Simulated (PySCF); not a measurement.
# CdO⁺ at other levels of theory, part 3 of 3

PySCF 2.14.0; each run moves one setting of the base script, with the edits that it forces.

## Step 4: MP2 (UHF)

Edit 2 changes step after the SCF: casci → mp2; SCF type: ROHF → UHF; frozen orbitals: none → 1.

Input file input.py:

```python
from pyscf import gto, scf, mp

mol = gto.M(
    atom='Cd 0 0 0; O 0 0 1.953',
    basis='def2-svpd',
    ecp={'Cd': 'def2-svpd'},
    charge=1,
    spin=1,
    verbose=4,
)
mf = scf.UHF(mol)
mf.kernel()
mp.MP2(mf, frozen=1).kernel()
mf.dip_moment()
print('orbital energies (hartree):', [e[max(0, n-3):n+3].round(4) for e, n in zip(mf.mo_energy, mol.nelec)])
```

Launch:

```
$ OMP_NUM_THREADS=1 python input.py
```

What it wrote:

```text
[... 20 set-up lines left out, the same as in an earlier log ...]
******** <class 'pyscf.scf.uhf.UHF'> ********
method = UHF
[... 12 set-up lines left out, the same as in an earlier log ...]
number electrons alpha = 14  beta = 13
[... 1 set-up line left out, the same as in an earlier log ...]
init E= -226.674763244844
[... the frontier-level lines of each cycle are left out ...]

cycle= 1 E= -240.886730968944  delta_E= -14.2  |g|= 0.971  |ddm|= 2.29
cycle= 2 E= -241.145893416812  delta_E= -0.259  |g|= 0.581  |ddm|= 1.71
cycle= 3 E= -241.264711677415  delta_E= -0.119  |g|= 0.0534  |ddm|= 0.494
cycle= 4 E= -241.268450503707  delta_E= -0.00374  |g|= 0.0384  |ddm|= 0.117
cycle= 5 E= -241.269718245436  delta_E= -0.00127  |g|= 0.0172  |ddm|= 0.0448
cycle= 6 E= -241.270725832595  delta_E= -0.00101  |g|= 0.0109  |ddm|= 0.0649
cycle= 7 E= -241.271389383352  delta_E= -0.000664  |g|= 0.00908  |ddm|= 0.063
cycle= 8 E= -241.271854393663  delta_E= -0.000465  |g|= 0.00851  |ddm|= 0.0496
cycle= 9 E= -241.273057795522  delta_E= -0.0012  |g|= 0.00805  |ddm|= 0.149
cycle= 10 E= -241.27432686895  delta_E= -0.00127  |g|= 0.00784  |ddm|= 0.233
cycle= 11 E= -241.273925091366  delta_E= 0.000402  |g|= 0.00675  |ddm|= 0.0999
cycle= 12 E= -241.27465862828  delta_E= -0.000734  |g|= 0.00942  |ddm|= 0.258
cycle= 13 E= -241.274671922204  delta_E= -1.33e-05  |g|= 0.00241  |ddm|= 0.0767
cycle= 14 E= -241.274747528154  delta_E= -7.56e-05  |g|= 0.00377  |ddm|= 0.125
cycle= 15 E= -241.27477848617  delta_E= -3.1e-05  |g|= 0.000844  |ddm|= 0.0345
cycle= 16 E= -241.274779060109  delta_E= -5.74e-07  |g|= 0.000437  |ddm|= 0.00426
cycle= 17 E= -241.274779418277  delta_E= -3.58e-07  |g|= 8.42e-05  |ddm|= 0.0035
cycle= 18 E= -241.274779426792  delta_E= -8.51e-09  |g|= 2.76e-05  |ddm|= 0.000996
cycle= 19 E= -241.274779431155  delta_E= -4.36e-09  |g|= 7.55e-06  |ddm|= 0.000623
cycle= 20 E= -241.274779431309  delta_E= -1.53e-10  |g|= 9.69e-07  |ddm|= 8.44e-05
Extra cycle  E= -241.27477943131  delta_E= -1.71e-12  |g|= 5.3e-07  |ddm|= 1.18e-06
converged SCF energy = -241.27477943131  <S^2> = 1.155047  2S+1 = 2.3706936

******** <class 'pyscf.mp.ump2.UMP2'> ********
nocc = (np.int64(13), np.int64(12)), nmo = (56, 56)
frozen orbitals 1
E(UMP2) = -241.759424677813  E_corr = -0.484645246502531
E(SCS-UMP2) = -241.715017088553  E_corr = -0.440237657242352
E_corr(same-spin) = -0.16308073680079
E_corr(oppo-spin) = -0.321564509701741

WARN: System has nonzero charge 1; the dipole moment is origin-dependent.
Location of origin: [0. 0. 0.]

Dipole moment(X, Y, Z, Debye): -0.00000,  0.00000, -2.65739
orbital energies (hartree): [array([-0.8798, -0.8367, -0.7873, -0.2587, -0.13  , -0.1256]), array([-1.0375, -0.7098, -0.5951, -0.2528, -0.187 , -0.1493])]
```

It took 1.6 s on 1 thread of Arm Neoverse V1, shared host.

This run: E(SCF) = -241.274779 Eh (-0.2627 eV from the base), E(MP2) − E(SCF) = -0.48465 Eh, ⟨S²⟩ = 1.155.

⟨S²⟩ = 1.16 against 0.75 for a pure state: the determinant is spin-contaminated.

## Step 5: MP2 (UHF)

Edit 3 changes step after the SCF: casci → mp2; SCF type: ROHF → UHF.

Input file input.py:

```python
from pyscf import gto, scf, mp

mol = gto.M(
    atom='Cd 0 0 0; O 0 0 1.953',
    basis='def2-svpd',
    ecp={'Cd': 'def2-svpd'},
    charge=1,
    spin=1,
    verbose=4,
)
mf = scf.UHF(mol)
mf.kernel()
mp.MP2(mf).kernel()
mf.dip_moment()
print('orbital energies (hartree):', [e[max(0, n-3):n+3].round(4) for e, n in zip(mf.mo_energy, mol.nelec)])
```

Launch:

```
$ OMP_NUM_THREADS=1 python input.py
```

What it wrote:

```text
[... 36 set-up lines left out, the same as in an earlier log ...]
init E= -226.674763244844
[... the frontier-level lines of each cycle are left out ...]

cycle= 1 E= -240.886730968944  delta_E= -14.2  |g|= 0.971  |ddm|= 2.29
cycle= 2 E= -241.145893416812  delta_E= -0.259  |g|= 0.581  |ddm|= 1.71
cycle= 3 E= -241.264711677415  delta_E= -0.119  |g|= 0.0534  |ddm|= 0.494
cycle= 4 E= -241.268450503707  delta_E= -0.00374  |g|= 0.0384  |ddm|= 0.117
cycle= 5 E= -241.269718245436  delta_E= -0.00127  |g|= 0.0172  |ddm|= 0.0448
cycle= 6 E= -241.270725832595  delta_E= -0.00101  |g|= 0.0109  |ddm|= 0.0649
cycle= 7 E= -241.271389383352  delta_E= -0.000664  |g|= 0.00908  |ddm|= 0.063
cycle= 8 E= -241.271854393663  delta_E= -0.000465  |g|= 0.00851  |ddm|= 0.0496
cycle= 9 E= -241.273057795522  delta_E= -0.0012  |g|= 0.00805  |ddm|= 0.149
cycle= 10 E= -241.27432686895  delta_E= -0.00127  |g|= 0.00784  |ddm|= 0.233
cycle= 11 E= -241.273925091366  delta_E= 0.000402  |g|= 0.00675  |ddm|= 0.0999
cycle= 12 E= -241.27465862828  delta_E= -0.000734  |g|= 0.00942  |ddm|= 0.258
cycle= 13 E= -241.274671922204  delta_E= -1.33e-05  |g|= 0.00241  |ddm|= 0.0767
cycle= 14 E= -241.274747528154  delta_E= -7.56e-05  |g|= 0.00377  |ddm|= 0.125
cycle= 15 E= -241.27477848617  delta_E= -3.1e-05  |g|= 0.000844  |ddm|= 0.0345
cycle= 16 E= -241.274779060109  delta_E= -5.74e-07  |g|= 0.000437  |ddm|= 0.00426
cycle= 17 E= -241.274779418277  delta_E= -3.58e-07  |g|= 8.42e-05  |ddm|= 0.0035
cycle= 18 E= -241.274779426792  delta_E= -8.51e-09  |g|= 2.76e-05  |ddm|= 0.000996
cycle= 19 E= -241.274779431155  delta_E= -4.36e-09  |g|= 7.55e-06  |ddm|= 0.000623
cycle= 20 E= -241.274779431309  delta_E= -1.53e-10  |g|= 9.69e-07  |ddm|= 8.44e-05
Extra cycle  E= -241.27477943131  delta_E= -1.71e-12  |g|= 5.3e-07  |ddm|= 1.18e-06
converged SCF energy = -241.27477943131  <S^2> = 1.155047  2S+1 = 2.3706936

******** <class 'pyscf.mp.ump2.UMP2'> ********
nocc = (np.int64(14), np.int64(13)), nmo = (57, 57)
E(UMP2) = -241.761579590945  E_corr = -0.486800159634876
E(SCS-UMP2) = -241.717058557943  E_corr = -0.442279126632205
E_corr(same-spin) = -0.163708921072669
E_corr(oppo-spin) = -0.323091238562207

WARN: System has nonzero charge 1; the dipole moment is origin-dependent.
Location of origin: [0. 0. 0.]

Dipole moment(X, Y, Z, Debye): -0.00000,  0.00000, -2.65739
orbital energies (hartree): [array([-0.8798, -0.8367, -0.7873, -0.2587, -0.13  , -0.1256]), array([-1.0375, -0.7098, -0.5951, -0.2528, -0.187 , -0.1493])]
```

Run time: 1.6 s. Hardware: 1 thread of Arm Neoverse V1, shared host.

This run: E(SCF) = -241.274779 Eh (-0.2627 eV from the base), E(MP2) − E(SCF) = -0.48680 Eh, ⟨S²⟩ = 1.155.

⟨S²⟩ = 1.16 against 0.75 for a pure state: the determinant is spin-contaminated.

## Step 6: Stability test (UHF)

Edit 4 changes step after the SCF: casci → stability; SCF type: ROHF → UHF.

Input file input.py:

```python
from pyscf import gto, scf

mol = gto.M(
    atom='Cd 0 0 0; O 0 0 1.953',
    basis='def2-svpd',
    ecp={'Cd': 'def2-svpd'},
    charge=1,
    spin=1,
    verbose=4,
)
mf = scf.UHF(mol)
mf.kernel()
mf.stability(internal=True, external=True)
mf.dip_moment()
print('orbital energies (hartree):', [e[max(0, n-3):n+3].round(4) for e, n in zip(mf.mo_energy, mol.nelec)])
```

Launch:

```
$ OMP_NUM_THREADS=1 python input.py
```

What it wrote:

```text
[... 36 set-up lines left out, the same as in an earlier log ...]
init E= -226.674763244844
[... the frontier-level lines of each cycle are left out ...]

cycle= 1 E= -240.886730968944  delta_E= -14.2  |g|= 0.971  |ddm|= 2.29
cycle= 2 E= -241.145893416812  delta_E= -0.259  |g|= 0.581  |ddm|= 1.71
cycle= 3 E= -241.264711677415  delta_E= -0.119  |g|= 0.0534  |ddm|= 0.494
cycle= 4 E= -241.268450503707  delta_E= -0.00374  |g|= 0.0384  |ddm|= 0.117
cycle= 5 E= -241.269718245436  delta_E= -0.00127  |g|= 0.0172  |ddm|= 0.0448
cycle= 6 E= -241.270725832595  delta_E= -0.00101  |g|= 0.0109  |ddm|= 0.0649
cycle= 7 E= -241.271389383352  delta_E= -0.000664  |g|= 0.00908  |ddm|= 0.063
cycle= 8 E= -241.271854393663  delta_E= -0.000465  |g|= 0.00851  |ddm|= 0.0496
cycle= 9 E= -241.273057795522  delta_E= -0.0012  |g|= 0.00805  |ddm|= 0.149
cycle= 10 E= -241.27432686895  delta_E= -0.00127  |g|= 0.00784  |ddm|= 0.233
cycle= 11 E= -241.273925091366  delta_E= 0.000402  |g|= 0.00675  |ddm|= 0.0999
cycle= 12 E= -241.27465862828  delta_E= -0.000734  |g|= 0.00942  |ddm|= 0.258
cycle= 13 E= -241.274671922204  delta_E= -1.33e-05  |g|= 0.00241  |ddm|= 0.0767
cycle= 14 E= -241.274747528154  delta_E= -7.56e-05  |g|= 0.00377  |ddm|= 0.125
cycle= 15 E= -241.27477848617  delta_E= -3.1e-05  |g|= 0.000844  |ddm|= 0.0345
cycle= 16 E= -241.274779060109  delta_E= -5.74e-07  |g|= 0.000437  |ddm|= 0.00426
cycle= 17 E= -241.274779418277  delta_E= -3.58e-07  |g|= 8.42e-05  |ddm|= 0.0035
cycle= 18 E= -241.274779426792  delta_E= -8.51e-09  |g|= 2.76e-05  |ddm|= 0.000996
cycle= 19 E= -241.274779431155  delta_E= -4.36e-09  |g|= 7.55e-06  |ddm|= 0.000623
cycle= 20 E= -241.274779431309  delta_E= -1.53e-10  |g|= 9.69e-07  |ddm|= 8.44e-05
Extra cycle  E= -241.27477943131  delta_E= -1.71e-12  |g|= 5.3e-07  |ddm|= 1.18e-06
converged SCF energy = -241.27477943131  <S^2> = 1.155047  2S+1 = 2.3706936
uhf_internal: lowest eigs of H = [4.70523740e-07 6.37807888e-02 6.50626794e-02]
<class 'pyscf.scf.uhf.UHF'> wavefunction is stable in the internal stability analysis
uhf_real2complex: lowest eigs of H = [0.01029395 0.04652074 0.09601872]
<class 'pyscf.scf.uhf.UHF'> wavefunction is stable in the real -> complex stability analysis
uhf_external: lowest eigs of H = [1.26846503e-07 2.09180566e-02 3.63852340e-02]
<class 'pyscf.scf.uhf.UHF'> wavefunction is stable in the UHF/UKS -> GHF/GKS stability analysis

WARN: System has nonzero charge 1; the dipole moment is origin-dependent.
Location of origin: [0. 0. 0.]

Dipole moment(X, Y, Z, Debye): -0.00000,  0.00000, -2.65739
orbital energies (hartree): [array([-0.8798, -0.8367, -0.7873, -0.2587, -0.13  , -0.1256]), array([-1.0375, -0.7098, -0.5951, -0.2528, -0.187 , -0.1493])]
```

Run time: 3.1 s. Hardware: 1 thread of Arm Neoverse V1, shared host.

Outcome: E(SCF) = -241.274779 Eh (-0.2627 eV from the base), ⟨S²⟩ = 1.155, internal stable; real -> complex stable; UHF/UKS -> GHF/GKS stable.

⟨S²⟩ = 1.16 against 0.75 for a pure state: the determinant is spin-contaminated.

## Step 7: Frequency run (UHF)

Edit 5 changes step after the SCF: casci → frequency; SCF type: ROHF → UHF.

Input file input.py:

```python
from pyscf import gto, scf
from pyscf.hessian import thermo

mol = gto.M(
    atom='Cd 0 0 0; O 0 0 1.953',
    basis='def2-svpd',
    ecp={'Cd': 'def2-svpd'},
    charge=1,
    spin=1,
    verbose=4,
)
mf = scf.UHF(mol)
mf.kernel()
hess = mf.Hessian().kernel()
print('wavenumber (cm^-1) =', thermo.harmonic_analysis(mol, hess)['freq_wavenumber'].round(1))
mf.dip_moment()
print('orbital energies (hartree):', [e[max(0, n-3):n+3].round(4) for e, n in zip(mf.mo_energy, mol.nelec)])
```

Launch:

```
$ OMP_NUM_THREADS=1 python input.py
```

What it wrote:

```text
[... 36 set-up lines left out, the same as in an earlier log ...]
init E= -226.674763244844
[... the frontier-level lines of each cycle are left out ...]

cycle= 1 E= -240.886730968944  delta_E= -14.2  |g|= 0.971  |ddm|= 2.29
cycle= 2 E= -241.145893416812  delta_E= -0.259  |g|= 0.581  |ddm|= 1.71
cycle= 3 E= -241.264711677415  delta_E= -0.119  |g|= 0.0534  |ddm|= 0.494
cycle= 4 E= -241.268450503707  delta_E= -0.00374  |g|= 0.0384  |ddm|= 0.117
cycle= 5 E= -241.269718245436  delta_E= -0.00127  |g|= 0.0172  |ddm|= 0.0448
cycle= 6 E= -241.270725832595  delta_E= -0.00101  |g|= 0.0109  |ddm|= 0.0649
cycle= 7 E= -241.271389383352  delta_E= -0.000664  |g|= 0.00908  |ddm|= 0.063
cycle= 8 E= -241.271854393663  delta_E= -0.000465  |g|= 0.00851  |ddm|= 0.0496
cycle= 9 E= -241.273057795522  delta_E= -0.0012  |g|= 0.00805  |ddm|= 0.149
cycle= 10 E= -241.27432686895  delta_E= -0.00127  |g|= 0.00784  |ddm|= 0.233
cycle= 11 E= -241.273925091366  delta_E= 0.000402  |g|= 0.00675  |ddm|= 0.0999
cycle= 12 E= -241.27465862828  delta_E= -0.000734  |g|= 0.00942  |ddm|= 0.258
cycle= 13 E= -241.274671922204  delta_E= -1.33e-05  |g|= 0.00241  |ddm|= 0.0767
cycle= 14 E= -241.274747528154  delta_E= -7.56e-05  |g|= 0.00377  |ddm|= 0.125
cycle= 15 E= -241.27477848617  delta_E= -3.1e-05  |g|= 0.000844  |ddm|= 0.0345
cycle= 16 E= -241.274779060109  delta_E= -5.74e-07  |g|= 0.000437  |ddm|= 0.00426
cycle= 17 E= -241.274779418277  delta_E= -3.58e-07  |g|= 8.42e-05  |ddm|= 0.0035
cycle= 18 E= -241.274779426792  delta_E= -8.51e-09  |g|= 2.76e-05  |ddm|= 0.000996
cycle= 19 E= -241.274779431155  delta_E= -4.36e-09  |g|= 7.55e-06  |ddm|= 0.000623
cycle= 20 E= -241.274779431309  delta_E= -1.53e-10  |g|= 9.69e-07  |ddm|= 8.44e-05
Extra cycle  E= -241.27477943131  delta_E= -1.71e-12  |g|= 5.3e-07  |ddm|= 1.18e-06
converged SCF energy = -241.27477943131  <S^2> = 1.155047  2S+1 = 2.3706936
wavenumber (cm^-1) = [347.]

WARN: System has nonzero charge 1; the dipole moment is origin-dependent.
Location of origin: [0. 0. 0.]

Dipole moment(X, Y, Z, Debye): -0.00000,  0.00000, -2.65739
orbital energies (hartree): [array([-0.8798, -0.8367, -0.7873, -0.2587, -0.13  , -0.1256]), array([-1.0375, -0.7098, -0.5951, -0.2528, -0.187 , -0.1493])]
```

Wall time 10 s (1 thread of Arm Neoverse V1, shared host).

This run: E(SCF) = -241.274779 Eh (-0.2627 eV from the base), ⟨S²⟩ = 1.155, wavenumbers 347 cm⁻¹.

⟨S²⟩ = 1.16 against 0.75 for a pure state: the determinant is spin-contaminated. The bond length is a typed value, not an optimised one, so the wavenumber is not that of the minimum.

## Step 8: Side by side

This closing draws on all 3 parts.

| run | E(SCF) (hartree) | from base (eV) | cycles | gap, α spin (eV) | after the SCF |
| --- | --- | --- | --- | --- | --- |
| base | -241.265124 | 0 | 12 | n/a | CASCI correlation -0.247 eV |
| RHF | -241.265124 | 0.0000 | 12 | n/a | CASCI correlation -0.247 eV |
| MP2 (UHF) | -241.274779 | -0.2627 | 20 | 14.38 | MP2 correlation -13.188 eV, core frozen |
| MP2 (UHF) | -241.274779 | -0.2627 | 20 | 14.38 | MP2 correlation -13.247 eV |
| stability test (UHF) | -241.274779 | -0.2627 | 20 | 14.38 | stable |
| frequency run (UHF) | -241.274779 | -0.2627 | 20 | 14.38 | highest mode 347 cm⁻¹ |

Wall time on 1 thread of Arm Neoverse V1, shared host, start-up included: base 1.6 s; RHF 1.4 s; MP2 (UHF) 1.6 s; MP2 (UHF) 1.6 s; stability test (UHF) 3.1 s; frequency run (UHF) 10 s.

The SCF energy stays the same, to the digits that matter, with RHF. The dearest run is “frequency run (UHF)”, at 10 s against 1.6 s.
